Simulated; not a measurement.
# CaAlSiH: one candidate structure, part 3 of 3

Aim: relax CaAlSiH from this start, random cell without symmetry, and see where it ends.

DFT PBE, scalar-relativistic, plane waves, PAW.

### Step 4. Full relaxation

Contents of input.yaml:

```yaml
crystal:
  lattice:
    - [4.0258467419, 0.0, 0.0]
    - [1.898742275, 3.6327585353, 0.0]
    - [1.8840464936, 1.2232438843, 5.5205678628]
  atoms:
    - { symbol: Ca, position: [0.3041104746, 0.3787376478, 0.4019893272] }
    - { symbol: Al, position: [0.0742562639, 0.1513647374, 0.0088484058] }
    - { symbol: Si, position: [0.5328289771, 0.6250923436, 0.7911815711] }
    - { symbol: H, position: [0.2586333692, 0.4741210445, 0.758642798] }
basis:
  ecutwfc: 420
kpoints:
  mp_grid: { grid: [14, 14, 8] }
hamiltonian:
  xc: pbe
scf:
  occupations: { method: gaussian, width: 0.1 }
output:
  forces: true
  stress: true
  eigenvalues: true
relax:
  adjacent_minimum: "off"
  f_tol: 0.01
  max_steps: 80
  cell: { stress_tol: 0.05 }
```

Launch:

```
$ dft run input.yaml --threads 1 --pin off --max-ram 2560MiB --backend cpu --events-out ev --progress --plain --runs-dir out
```

The program printed:

```text
Warning: RAYON_NUM_THREADS=1 ignored (pool sized by the plan → 1); use --threads N
Engine: dft, aarch64-unknown-linux-gnu
Pseudopotentials: kind: paw
Pseudopotential: Ca, paw, valence charge 10, recommended cutoff 420 eV (normal), Ca.paw
Pseudopotential: Al, paw, valence charge 3, recommended cutoff 420 eV (normal), Al.paw
Pseudopotential: Si, paw, valence charge 4, recommended cutoff 420 eV (normal), Si.paw
Pseudopotential: H, paw, valence charge 1, recommended cutoff 420 eV (normal), H.paw
Functional definition: PBE
  parameter kappa = 0.804
  parameter beta = 0.06672455060314922
  exchange = pbe_x(kappa = kappa, mu = beta*pi^2/3)
  correlation = pbe_c(beta = beta)
Crystal: 4 atoms, lattice volume = 80.738 Å³
Basis set: ecut = 420 eV, 1557 PW (Γ), exchange–correlation on 54×60×80 points (8 copies of the dense FFT grid, shifted against one another)
Bands: 13, of which v1, the nominal top of the filled ones, is band 9 counted from 1 (8 counted from 0)
Symmetry: 1 space group operations
Space group: P1 (ITA 1), of the structure as read, at distance tolerance 4.3e-5 Å
k-points: 788 of 1568 (time reversal used)
Non-local potential: Ca, projectors of the file, l = 0: 3, l = 1: 2, l = 2: 2
Non-local potential: Al, projectors of the file, l = 0: 2, l = 1: 2, l = 2: 1
Non-local potential: Si, projectors of the file, l = 0: 2, l = 1: 2, l = 2: 2
Non-local potential: H, projectors of the file, l = 0: 2, l = 1: 1
PAW form: soft (Blöchl's): semilocal exchange-correlation on the pseudo side does not see the compensation charge
PAW one-centre angular grid: Ca, 110 points (default); XC on 64 Gauss nodes
PAW one-centre angular grid: Al, 110 points (default); XC on 64 Gauss nodes
PAW one-centre angular grid: Si, 110 points (default); XC on 64 Gauss nodes
PAW one-centre angular grid: H, 110 points (default); XC on 64 Gauss nodes
Initial density: superposition of atomic densities (neutral atoms: chi_scale 0, normalization atom), corrected by the library's trained network
Initial wavefunctions: pseudopotential atomic-orbital guess
Functional: x = pbe(κ = 0.804, μ = 0.2195149727645171), c = pbe(β = 0.06672455060314922)
SCF iter   1: F=—  HF=-3006.269290 eV  |F-HF|=—  |Δ(HF+E_count)|=         —  Δρ=2.87e-3  dr2=1.43e-2  ethr=1.77e-3  ⟨swp⟩=7.1  Hψ=75378  notcnv=0
preconditioner: auto → Kerker (q_TF=auto, 2.125 Å⁻¹)  [metal: Δε(μ)=0.013 eV  Ē_g=6.400 eV  σ=0.100 eV  W_gap=0.07  n_scr=14 (ndim 8)  ℏωp=13.1 eV  f_vac=0.000  D(μ)=0.89/eV (n_scr^D=2)]
SCF iter   2: F=—  HF=-3006.267867 eV  |F-HF|=—  |Δ(HF+E_count)|=   1.42e-3  Δρ=1.73e-3  dr2=5.50e-3  ethr=7.93e-5  ⟨swp⟩=1.0  Hψ=16588  notcnv=0
SCF iter   3: F=—  HF=-3006.266896 eV  |F-HF|=—  |Δ(HF+E_count)|=   9.71e-4  Δρ=2.98e-4  dr2=1.61e-4  ethr=3.05e-5  ⟨swp⟩=2.0  Hψ=13081  notcnv=0
SCF iter   4: F=—  HF=-3006.266877 eV  |F-HF|=—  |Δ(HF+E_count)|=   1.91e-5  Δρ=1.35e-4  dr2=3.87e-5  ethr=8.93e-7  ⟨swp⟩=2.4  Hψ=14626  notcnv=0
SCF iter   5: F=—  HF=-3006.266872 eV  |F-HF|=—  |Δ(HF+E_count)|=   4.69e-6  Δρ=3.80e-5  dr2=3.00e-6  ethr=2.15e-7  ⟨swp⟩=2.6  Hψ=13612  notcnv=0
SCF iter   6: F=—  HF=-3006.266872 eV  |F-HF|=—  |Δ(HF+E_count)|=   4.09e-7  Δρ=1.26e-5  dr2=2.61e-7  ethr=1.67e-8  ⟨swp⟩=2.4  Hψ=15721  notcnv=0
SCF iter   7: F=-3006.266872 eV  HF=-3006.266872 eV  |F-HF|=2.76e-9  |Δ(HF+E_count)|=   8.88e-8  Δρ=3.14e-6  dr2=1.26e-8  ethr=5.56e-10  ⟨swp⟩=5.1  Hψ=49175  notcnv=0
SCF 1 converged in 7 iterations: F = -3006.266872 eV  dr2 = 1.26e-8
relax step   1: F+E_penalty+E_count = -3006.26687249 eV  Δ(F+E_penalty+E_count) = +0.000e0 eV  max|allowed force component| = 5.372e-2 eV/Å  Δτ_max = 0.0000 Å  P = -0.038 GPa  Ω = 80.738 Å³  (7 SCF iters, dr2 threshold 1.00e-7 eV, accepted)
Crystal: 4 atoms, lattice volume = 80.310 Å³
Basis set: ecut = 420 eV, 1547 PW (Γ), exchange–correlation on 54×60×80 points (8 copies of the dense FFT grid, shifted against one another)
Initial density: handed on by an earlier stage of this run
Initial wavefunctions: those handed on with the density
iter 1 solved again at ethr=3.52e-5 eV; its pass at ethr=3.10e-3 eV (dr2=6.34e-3 eV) is discarded
SCF iter   1: F=—  HF=-3006.264978 eV  |F-HF|=—  |Δ(HF+E_count)|=         —  Δρ=1.98e-3  dr2=6.17e-3  ethr=3.52e-5  ⟨swp⟩=1.3  Hψ=83085  notcnv=0
preconditioner: auto → Kerker (q_TF=auto, 2.126 Å⁻¹)  [metal: Δε(μ)=0.006 eV  Ē_g=6.414 eV  σ=0.100 eV  W_gap=0.03  n_scr=14 (ndim 8)  ℏωp=13.1 eV  f_vac=0.000  D(μ)=0.87/eV (n_scr^D=2)]
SCF iter   2: F=—  HF=-3006.264017 eV  |F-HF|=—  |Δ(HF+E_count)|=   9.60e-4  Δρ=1.14e-3  dr2=2.18e-3  ethr=3.43e-5  ⟨swp⟩=1.0  Hψ=10246  notcnv=0
SCF iter   3: F=—  HF=-3006.263441 eV  |F-HF|=—  |Δ(HF+E_count)|=   5.76e-4  Δρ=1.59e-4  dr2=5.57e-5  ethr=1.21e-5  ⟨swp⟩=2.2  Hψ=12876  notcnv=0
SCF iter   4: F=—  HF=-3006.263409 eV  |F-HF|=—  |Δ(HF+E_count)|=   3.20e-5  Δρ=5.87e-5  dr2=3.60e-6  ethr=3.10e-7  ⟨swp⟩=2.4  Hψ=14945  notcnv=0
SCF iter   5: F=-3006.263410 eV  HF=-3006.263410 eV  |F-HF|=7.18e-8  |Δ(HF+E_count)|=   6.46e-7  Δρ=1.31e-5  dr2=2.01e-7  ethr=1.62e-9  ⟨swp⟩=4.0  Hψ=57784  notcnv=0
SCF 2 converged in 5 iterations: F = -3006.263410 eV  dr2 = 2.01e-7
relax step   2: F+E_penalty+E_count = -3006.26340977 eV  Δ(F+E_penalty+E_count) = +3.463e-3 eV  max|allowed force component| = 1.729e-1 eV/Å  Δτ_max = 0.0440 Å  P = +0.132 GPa  Ω = 80.310 Å³  energy of the carried Pulay correction = +1.180e-4 eV  (5 SCF iters, dr2 threshold 2.91e-7 eV, rejected (line search))
Crystal: 4 atoms, lattice volume = 80.691 Å³
Basis set: ecut = 420 eV, 1561 PW (Γ), exchange–correlation on 54×60×80 points (8 copies of the dense FFT grid, shifted against one another)
iter 1 solved again at ethr=2.13e-5 eV; its pass at ethr=3.10e-3 eV (dr2=3.83e-3 eV) is discarded
SCF iter   1: F=—  HF=-3006.268888 eV  |F-HF|=—  |Δ(HF+E_count)|=         —  Δρ=1.53e-3  dr2=4.12e-3  ethr=2.13e-5  ⟨swp⟩=2.2  Hψ=79904  notcnv=0
preconditioner: auto → Kerker (q_TF=auto, 2.125 Å⁻¹)  [metal: Δε(μ)=0.004 eV  Ē_g=6.424 eV  σ=0.100 eV  W_gap=0.03  n_scr=14 (ndim 8)  ℏωp=13.1 eV  f_vac=0.000  D(μ)=0.87/eV (n_scr^D=2)]
SCF iter   2: F=—  HF=-3006.268254 eV  |F-HF|=—  |Δ(HF+E_count)|=   6.35e-4  Δρ=8.89e-4  dr2=1.48e-3  ethr=2.13e-5  ⟨swp⟩=1.0  Hψ=10245  notcnv=0
SCF iter   3: F=—  HF=-3006.267858 eV  |F-HF|=—  |Δ(HF+E_count)|=   3.95e-4  Δρ=1.24e-4  dr2=3.20e-5  ethr=8.24e-6  ⟨swp⟩=2.2  Hψ=12948  notcnv=0
SCF iter   4: F=—  HF=-3006.267847 eV  |F-HF|=—  |Δ(HF+E_count)|=   1.13e-5  Δρ=4.33e-5  dr2=1.94e-6  ethr=1.78e-7  ⟨swp⟩=2.2  Hψ=15363  notcnv=0
SCF iter   5: F=—  HF=-3006.267848 eV  |F-HF|=—  |Δ(HF+E_count)|=   7.18e-7  Δρ=1.02e-5  dr2=1.22e-7  ethr=1.08e-8  ⟨swp⟩=2.6  Hψ=16698  notcnv=0
SCF iter   6: F=—  HF=-3006.267848 eV  |F-HF|=—  |Δ(HF+E_count)|=   4.21e-8  Δρ=3.48e-6  dr2=2.44e-8  ethr=6.80e-10  ⟨swp⟩=2.7  Hψ=16598  notcnv=0
SCF iter   7: F=—  HF=-3006.267848 eV  |F-HF|=—  |Δ(HF+E_count)|=   5.85e-9  Δρ=1.05e-6  dr2=1.89e-9  ethr=1.36e-10  ⟨swp⟩=2.2  Hψ=13317  notcnv=0
SCF iter   8: F=—  HF=-3006.267848 eV  |F-HF|=—  |Δ(HF+E_count)|=  6.00e-10  Δρ=2.80e-7  dr2=8.62e-11  ethr=1.05e-11  ⟨swp⟩=2.2  Hψ=13921  notcnv=0
SCF iter   9: F=-3006.267848 eV  HF=-3006.267848 eV  |F-HF|=4.55e-13  |Δ(HF+E_count)|=  4.23e-11  Δρ=8.10e-8  dr2=6.59e-12  ethr=1.00e-12  ⟨swp⟩=4.0  Hψ=34109  notcnv=0
SCF 3 converged in 9 iterations: F = -3006.267848 eV  dr2 = 6.59e-12
relax step   3: F+E_penalty+E_count = -3006.26784781 eV  Δ(F+E_penalty+E_count) = -9.753e-4 eV  max|allowed force component| = 1.372e-2 eV/Å  Δτ_max = 0.0110 Å  P = -0.025 GPa  Ω = 80.691 Å³  energy of the carried Pulay correction = +1.290e-5 eV  (9 SCF iters, accepted)
Crystal: 4 atoms, lattice volume = 80.648 Å³
Basis set: ecut = 420 eV, 1563 PW (Γ), exchange–correlation on 54×60×80 points (8 copies of the dense FFT grid, shifted against one another)
iter 1 solved again at ethr=8.07e-8 eV; its pass at ethr=3.10e-3 eV (dr2=1.45e-5 eV) is discarded
SCF iter   1: F=—  HF=-3006.267936 eV  |F-HF|=—  |Δ(HF+E_count)|=         —  Δρ=1.26e-4  dr2=1.53e-5  ethr=8.07e-8  ⟨swp⟩=2.9  Hψ=78477  notcnv=0
preconditioner: auto → Kerker (q_TF=auto, 2.125 Å⁻¹)  [metal: Δε(μ)=0.016 eV  Ē_g=6.420 eV  σ=0.100 eV  W_gap=0.09  n_scr=14 (ndim 8)  ℏωp=13.1 eV  f_vac=0.000  D(μ)=0.88/eV (n_scr^D=2)]
SCF iter   2: F=—  HF=-3006.267928 eV  |F-HF|=—  |Δ(HF+E_count)|=   7.57e-6  Δρ=7.58e-5  dr2=5.84e-6  ethr=8.07e-8  ⟨swp⟩=1.0  Hψ=10244  notcnv=0
SCF iter   3: F=—  HF=-3006.267927 eV  |F-HF|=—  |Δ(HF+E_count)|=   1.07e-6  Δρ=1.16e-5  dr2=1.92e-7  ethr=3.25e-8  ⟨swp⟩=2.2  Hψ=14144  notcnv=0
SCF iter   4: F=-3006.267927 eV  HF=-3006.267927 eV  |F-HF|=5.42e-9  |Δ(HF+E_count)|=   1.26e-8  Δρ=4.49e-6  dr2=1.68e-8  ethr=1.17e-10  ⟨swp⟩=3.4  Hψ=42719  notcnv=0
SCF 4 converged in 4 iterations: F = -3006.267927 eV  dr2 = 1.68e-8
relax step   4: F+E_penalty+E_count = -3006.26792733 eV  Δ(F+E_penalty+E_count) = -7.951e-5 eV  max|allowed force component| = 7.894e-3 eV/Å  Δτ_max = 0.0027 Å  P = +0.005 GPa  Ω = 80.648 Å³  energy of the carried Pulay correction = +2.461e-5 eV  (4 SCF iters, dr2 threshold 2.11e-8 eV, accepted)
Initial wavefunctions: pseudopotential atomic-orbital guess (no wavefunctions were taken with the density)
iter 1 solved again at ethr=4.87e-7 eV; its pass at ethr=3.10e-3 eV (dr2=8.77e-5 eV) is discarded
SCF iter   1: F=—  HF=-3006.267907 eV  |F-HF|=—  |Δ(HF+E_count)|=         —  Δρ=2.30e-5  dr2=2.87e-8  ethr=4.87e-7  ⟨swp⟩=3.0  Hψ=101935  notcnv=0
eigensolver tolerance schedule: the retry pair's looser diagonalisation over-reported the residual by 3052.16 of it (diagonalisation noise at 0.92 of the residual, at the tolerance the schedule requests for it); recorded, not acted on — ethr = c·dr2/N_el stays at c = 1.0e-1
SCF iter   2: F=—  HF=-3006.267904 eV  |F-HF|=—  |Δ(HF+E_count)|=   2.07e-6  Δρ=1.18e-5  dr2=1.15e-8  ethr=1.60e-10  ⟨swp⟩=2.3  Hψ=17858  notcnv=0
SCF iter   3: F=—  HF=-3006.267906 eV  |F-HF|=—  |Δ(HF+E_count)|=   1.31e-6  Δρ=9.59e-7  dr2=1.11e-9  ethr=6.38e-11  ⟨swp⟩=2.0  Hψ=14117  notcnv=0
SCF iter   4: F=—  HF=-3006.267906 eV  |F-HF|=—  |Δ(HF+E_count)|=   1.77e-9  Δρ=6.75e-7  dr2=1.93e-10  ethr=6.17e-12  ⟨swp⟩=2.0  Hψ=13636  notcnv=0
SCF iter   5: F=-3006.267906 eV  HF=-3006.267906 eV  |F-HF|=1.82e-12  |Δ(HF+E_count)|=   3.27e-9  Δρ=4.62e-8  dr2=1.82e-12  ethr=1.00e-12  ⟨swp⟩=4.3  Hψ=36557  notcnv=0
SCF 5 converged in 5 iterations: F = -3006.267906 eV  dr2 = 1.82e-12
relax step   5: F+E_penalty+E_count = -3006.26790575 eV  Δ(F+E_penalty+E_count) = +2.158e-5 eV  max|allowed force component| = 7.892e-3 eV/Å  Δτ_max = 0.0000 Å  P = +0.005 GPa  Ω = 80.648 Å³  stress off target by 1.84e-2 GPa  SCF on the basis re-selected at this cell (its energy is not comparable with the rows above)  (5 SCF iters)
basis re-selected at this cell: Δ(F+E_penalty+E_count) = +2.158e-5 eV, ΔP = -0.000 GPa vs the last step (what re-selecting the basis moved, of the pressure what is left beyond the Pulay correction that the steps carried, after the strain that the cell walked since its last selection, with what the two solves' SCF thresholds leave and, on support functions, any second-order correction that the steps lacked; it is no measure of the basis error at this ecutwfc). This SCF's stress stands 1.84e-2 GPa from its target on what of the cell is left free (relax.cell.stress_tol is 5.00e-2 GPa) and its largest allowed force component is 7.89e-3 eV/Å (relax.f_tol is 1.00e-2 eV/Å): within both
SCF converged after 5 iterations
Free energy (F): -3006.267906 eV
Harris-Foulkes:  -3006.267906 eV  (|F-HF|=1.82e-12)
Internal energy: -3006.263530 eV  (E = F + TS)
E sigma→0 (E₀):  -3006.265718 eV
Entropy (-TS):   -0.004376 eV (-1.094 meV/atom)
Fermi energy:    5.789571 eV
--- Per-component energies (eV) ---
  E_band       = -156.531148
  E_kinetic    = 352.464064
  E_local      = -914.580220  (includes V_loc(G=0)·N_el)
  E_nonlocal   = 101.796110
  E_hartree    = 315.898362
  E_xc         = -239.918483
  E_vxc        = -256.843277  (∫ρ·V_xc dr)
  E_paw        = -1838.840539  (= ΣΔE_a)
  E_vpaw       = -71.163287  (= ΣTr[D̂ρ^β])
  E_aug_tail   = -0.001249  (compensation charges beyond the density's cutoff)
  E_ewald      = -783.081575
  E_smearing   = -0.004376  (= −TS)
  E_closure    = -0.000000  (closes the sum)
  Σ components = -3006.267906   (vs F -3006.267906, Δ=0.00e0)
--- Forces (eV/Å), atoms counted from 1 ---
  atom   1  Ca    -0.00065816     0.00236273     0.00730764
  atom   2  Al     0.00197582    -0.00060832    -0.00340794
  atom   3  Si    -0.00789177    -0.00100109     0.00121337
  atom   4  H      0.00657444    -0.00075317    -0.00511282
  max |Σ_I F_I| component: 3.27e-7 eV/Å
--- Stress (GPa, compression-positive) ---
        0.010362       0.006996       0.002301
        0.006997       0.003891      -0.014278
        0.002302      -0.014278       0.000020
  P = ⅓ Tr σ = 0.0048 GPa (0.048 kbar)
--- Band table (eV; the first three rows and the last of 788) ---
  k-point 0: bands = ["-35.5493", "-16.5879", "-16.5515", "-16.5356", "-4.8195", "1.3930", "3.3091", "3.8167", "4.9498", "7.2059", "8.3140", "8.5541", "8.6673"]
  k-point 1: bands = ["-35.5493", "-16.5885", "-16.5516", "-16.5356", "-4.7925", "1.2017", "3.1384", "4.3094", "4.9867", "7.1001", "8.1159", "8.3240", "8.9036"]
  k-point 2: bands = ["-35.5493", "-16.5900", "-16.5519", "-16.5356", "-4.7251", "0.8097", "3.0416", "5.0727", "5.1918", "6.9055", "7.8256", "8.0666", "8.8169"]
  k-point 787: bands = ["-35.5436", "-16.6383", "-16.5649", "-16.5568", "-2.7337", "-1.6553", "3.5515", "3.7980", "4.3420", "5.4648", "6.2550", "9.0256", "9.1605"]
--- Relaxed structure (4 steps of the walk, 3 accepted, 1 SCFs on fresh bases) ---
  F+E_penalty+E_count = -3006.26790575 eV   max|allowed force component| = 7.892e-3 eV/Å   (the final SCF, on the basis selected at the relaxed cell)
  cell:  # Å, volume = 80.6484 Å³
    - [4.025822959535563, 0.006456049713968548, -6.256302322460233e-5]
    - [1.9045567320875885, 3.620444888831395, -0.0056249973583234894]
    - [1.885911227484546, 1.2125903510208316, 5.53600416394218]
  atoms:
    - { symbol: Ca, position: [0.3052218331631464, 0.3804463367367338, 0.40124738358756984] }
    - { symbol: Al, position: [0.0741627145341287, 0.1520243730654028, 0.0097420142184134] }
    - { symbol: Si, position: [0.5318494617591955, 0.6240468648614892, 0.7912323207575895] }
    - { symbol: H, position: [0.25859507534352977, 0.47279819863637385, 0.7584403835364271] }
```

It took 8.1 min on 1 thread of Arm Neoverse V2, shared host; peak memory 1.2 GiB.

Step by step:

| step | energy from step 1 (eV/cell) | largest force component (eV/Å) | pressure (GPa) | volume (Å³) |
| --- | --- | --- | --- | --- |
| 1 | 0.0000 | 0.0537 | -0.04 | 80.74 |
| 2 | 0.0035 | 0.1729 | 0.13 | 80.31 |
| 3 | -0.0010 | 0.0137 | -0.03 | 80.69 |
| 4 | -0.0011 | 0.0079 | 0.01 | 80.65 |
| 5 | -0.0010 | 0.0079 | 0.00 | 80.65 |

Step 1 is the start. Step 5 repeats the geometry before it on a plane-wave basis chosen anew for that cell, so its energy need not be comparable with the rows above. Step 2 was tried and not accepted.

|  | before | after | change |
| --- | --- | --- | --- |
| a (Å) | 4.026 | 4.026 | 0.0 % |
| b (Å) | 4.099 | 4.091 | -0.2 % |
| c (Å) | 5.960 | 5.973 | +0.2 % |
| α (°) | 70.83 | 71.01 | +0.2 % |
| γ (°) | 62.41 | 62.16 | -0.4 % |
| volume (Å³/atom) | 20.18 | 20.16 | -0.1 % |
| shortest distance (Å) | 1.577 | 1.575 | -0.1 % |
| space group (0.01 Å) | P1 | P1 | same |

### Step 5. A further run, with the input changed

Contents of input.yaml:

```yaml
crystal:
  lattice:
    - [4.0258229595, 0.0064560497, -6.2563e-05]
    - [1.9045567321, 3.6204448888, -0.0056249974]
    - [1.8859112275, 1.212590351, 5.5360041639]
  atoms:
    - { symbol: Ca, position: [0.3052218332, 0.3804463367, 0.4012473836] }
    - { symbol: Al, position: [0.0741627145, 0.1520243731, 0.0097420142] }
    - { symbol: Si, position: [0.5318494618, 0.6240468649, 0.7912323208] }
    - { symbol: H, position: [0.2585950753, 0.4727981986, 0.7584403835] }
basis:
  ecutwfc: 420
kpoints:
  mp_grid: { grid: [0, 14, 8] }
hamiltonian:
  xc: pbe
scf:
  occupations: { method: gaussian, width: 0.1 }
  max_iter: 75
output:
  forces: true
  eigenvalues: true
  stress: true
```

Launch:

```
$ dft run input.yaml --threads 1 --pin off --max-ram 2560MiB --backend cpu --events-out ev --progress --plain --runs-dir out
```

The program printed:

```text
Error: invalid value for `kpoints.mp_grid.grid`: each dimension must be in 1..=255
```

It took 0.07 s on 1 thread of Arm Neoverse V2, shared host; peak memory 0.068 GiB.

### Step 6. Diagnosis

The run ended at the input check. It says: «invalid value for `kpoints.mp_grid.grid`: each dimension must be in 1..=255»

In the input, kpoints.mp_grid.grid is [0, 14, 8]. The k-point mesh is ill-defined.

What to do: set kpoints.mp_grid.grid to [14, 14, 8].

### Step 7. Results

This closing draws on all 3 parts. Changes of volume or cell count from the first structure of part 1.

Formation energies count from the elements, computed with the same settings in runs not shown here.

```
                          quantity                                                                      value
                              cell  a = 4.026 Å, b = 4.091 Å, c = 5.973 Å, α = 71.01°, β = 71.58°, γ = 62.16°
                       space group                                                                 P1 (No. 1)
                            volume                                                              20.16 Å³/atom
                   gap on the mesh                                                               none (metal)
formation energy from the elements                                                             -0.055 eV/atom
```

**Reading.** The space group stayed P1, and from the first guess the volume went from 17.48 to 20.16 Å³/atom. With -0.05 eV/atom it lies under the elements, which doesn't yet make it stable against other compounds of them.
